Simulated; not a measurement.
**MgCdSeS2: a trial structure relaxed**

Where does this trial cell of MgCdSeS2 go when cell and atoms are let free?

Computed with an electronic-structure code (DFT PBE, scalar-relativistic, plane waves, PAW, unless a step's input says otherwise).

### 1 The structure to begin with

Symmetry: P4/mmm, No. 123, tetragonal system. The conventional cell has a = 4.922 Å, b = 4.922 Å, c = 4.778 Å, α = 90.00°, β = 90.00°, γ = 90.00°. Mg (site symmetry 4/mmm) has 8 S at 3.43 Å and 4 Se at 3.48 Å as nearest neighbours. Cd (site symmetry 4/mmm) has 2 Se at 2.39 Å and 4 S at 2.46 Å as nearest neighbours. Around Se (site symmetry 4/mmm) lie 2 Cd at 2.39 Å. Around S (site symmetry mmm) lie 2 Cd at 2.46 Å and 4 Mg at 3.43 Å.

Structure file:

```cif
data_structure
_symmetry_space_group_name_H-M 'P4/mmm'
_symmetry_Int_Tables_number 123
_cell_length_a 4.9223
_cell_length_b 4.9223
_cell_length_c 4.7785
_cell_angle_alpha 90.000
_cell_angle_beta 90.000
_cell_angle_gamma 90.000
_cell_volume 115.78
loop_
_atom_site_label
_atom_site_type_symbol
_atom_site_symmetry_multiplicity
_atom_site_Wyckoff_symbol
_atom_site_fract_x
_atom_site_fract_y
_atom_site_fract_z
_atom_site_occupancy
Mg1 Mg 1 a 0.00000 0.00000 0.00000 1
Cd1 Cd 1 d 0.50000 0.50000 0.50000 1
Se1 Se 1 c 0.50000 0.50000 0.00000 1
S1 S 2 e 0.00000 0.50000 0.50000 1
```

A structure generator made this guess: species swapped into a database cell of CsHgBr2Cl (P4/mmm, No. 123), with Mg on the Cs sites, Cd on the Hg sites, S on the Br sites and Se on the Cl sites. Lengths come from tabulated atomic sizes and are only a guess.

### 2 Probe: one point on a coarse mesh

input.yaml

```yaml
crystal:
  lattice:
    - [4.92233892, 0.0, 0.0]
    - [0.0, 4.92233892, 0.0]
    - [0.0, 0.0, 4.77846228]
  atoms:
    - { symbol: Mg, position: [0.0, 0.0, 0.0] }
    - { symbol: Cd, position: [0.5, 0.5, 0.5] }
    - { symbol: Se, position: [0.5, 0.5, 0.0] }
    - { symbol: S, position: [0.0, 0.5, 0.5] }
    - { symbol: S, position: [0.5, 0.0, 0.5] }
basis:
  ecutwfc: 420
kpoints:
  mp_grid: { grid: [4, 4, 4] }
hamiltonian:
  xc: pbe
scf:
  occupations: { method: gaussian, width: 0.1 }
  lower_state_search: "off"
output:
  forces: true
  stress: true
  eigenvalues: true
```

On the command line:

```bash
$ dft run input.yaml --threads 1 --pin off --max-ram 2560MiB --backend cpu --events-out ev --progress --plain --runs-dir out
```

What it wrote, cut to the lines that bear on the results:

```text
Warning: RAYON_NUM_THREADS=1 ignored (pool sized by the plan → 1); use --threads N
[...]
Pseudopotentials: kind: paw
Pseudopotential: Mg, paw, valence charge 10, recommended cutoff 420 eV (normal), Mg.paw
Pseudopotential: Cd, paw, valence charge 20, recommended cutoff 420 eV (normal), Cd.paw
Pseudopotential: Se, paw, valence charge 16, recommended cutoff 420 eV (normal), Se.paw
Pseudopotential: S, paw, valence charge 6, recommended cutoff 420 eV (normal), S.paw
Functional definition: PBE
[...]
Crystal: 5 atoms, lattice volume = 115.779 Å³
Basis set: ecut = 420 eV, 2275 PW (Γ), exchange–correlation on 72×72×64 points (8 copies of the dense FFT grid, shifted against one another)
[...]
SCF converged after 8 iterations
Free energy (F): -17449.539475 eV
[...]
E sigma→0 (E₀):  -17449.518910 eV
Entropy (-TS):   -0.041130 eV (-8.226 meV/atom)
Fermi energy:    6.947526 eV
[...]
--- Forces (eV/Å), atoms counted from 1 ---
  atom   1  Mg    -0.00000000    -0.00000000     0.00000000
  atom   2  Cd     0.00000000    -0.00000000     0.00000000
  atom   3  Se    -0.00000000    -0.00000000     0.00000000
  atom   4  S      0.00000000    -0.00000000     0.00000000
  atom   5  S     -0.00000000     0.00000000     0.00000000
[...]
--- Stress (GPa, compression-positive) ---
        3.871126       0.000000       0.000000
        0.000000       3.871126       0.000000
        0.000000       0.000000      12.312840
  P = ⅓ Tr σ = 6.6850 GPa (66.850 kbar)
--- Band table (eV; the first three rows and the last of 18) ---
[...]
```

Wall time 1.3 s (1 thread of AMD EPYC 9R45 (Zen 5), shared host); peak memory 0.47 GiB.

The probe gives pressure 6.7 GPa, largest force 0.00 eV/Å, gap on this mesh none (metal). A cheap, loose relaxation comes first.

(Part 1 of 3 ends here.)
